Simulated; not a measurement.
Task: energies of removing a hydrogen of C₂H₃BOS, SMILES BOC#CS, with the program's Python interface. Give the script and its output. Use (for the species named): r2scan0, STO-3G basis, multiplicity 1.

```xyz
8

B     0.3934    1.9079    0.4497
O     1.1604    0.8412   -0.1116
C     0.5876   -0.3944   -0.3099
C     0.2158   -1.4797   -0.4636
S    -0.5573   -3.0971   -0.7169
H     0.8287    3.0347    0.5911
H    -0.7631    1.7827    0.7268
H    -1.7734   -2.6524   -0.2214
```

The script, `bde_c2h3bos.py`:
```python
import dft

BASIS = "STO-3G"
FUNCTIONAL = "R2SCAN0"


def total_energy(molecule, charge=0, unpaired=0):
    calc = molecule.calculation().basis(gaussian=BASIS).functional(FUNCTIONAL).accuracy("medium")
    if charge:
        calc = calc.charge(charge)
    if unpaired:
        calc = calc.spin("collinear", total=unpaired)
    report = calc.run(threads=1, backend="cpu").report
    if report["published_state_doubts"]:
        print("  doubts:", report["published_state_doubts"])
    return report["free_energy_ev"]

def without(molecule, index):
    rest = dft.Crystal.molecule()
    for i, site in enumerate(molecule.cartesian_sites):
        if i != index:
            rest = rest.atom(site.symbol, site.position_ang)
    return rest


def main() -> None:
    mol = (
        dft.Crystal.molecule()
        .atom("B", (0.3934, 1.9079, 0.4497))
        .atom("O", (1.1604, 0.8412, -0.1116))
        .atom("C", (0.5876, -0.3944, -0.3099))
        .atom("C", (0.2158, -1.4797, -0.4636))
        .atom("S", (-0.5573, -3.0971, -0.7169))
        .atom("H", (0.8287, 3.0347, 0.5911))
        .atom("H", (-0.7631, 1.7827, 0.7268))
        .atom("H", (-1.7734, -2.6524, -0.2214))
    )

    whole = total_energy(mol, 0)
    hydrogen = total_energy(dft.Crystal.molecule().atom("H", (0, 0, 0)), 0, 1)
    print(f"E(molecule) = {whole:.5f} eV, E(H) = {hydrogen:.5f} eV")
    for index in [6, 7]:
        radical = total_energy(without(mol, index), 0, 1)
        print(f"H{index}: homolysis {23.060548 * (radical + hydrogen - whole):.1f} kcal/mol")


if __name__ == "__main__":
    main()
```

Output of `python bde_c2h3bos.py`:
```text
E(molecule) = -15493.77302 eV, E(H) = -12.69384 eV
H6: homolysis 137.4 kcal/mol
H7: homolysis 99.7 kcal/mol
```

Reading the output:
- The settings weren't tested for convergence.
- The geometry is a force-field or estimated start, not a minimum of this method, and the basis set is short of its limit. All parts are taken at fixed geometry, without zero-point energy.
- Hardware and time: 22 s on 1 thread of Arm Neoverse V2 (shared host), peak memory 0.22 GiB.

(Lines on the test bed's own set-up are left out of the output.)
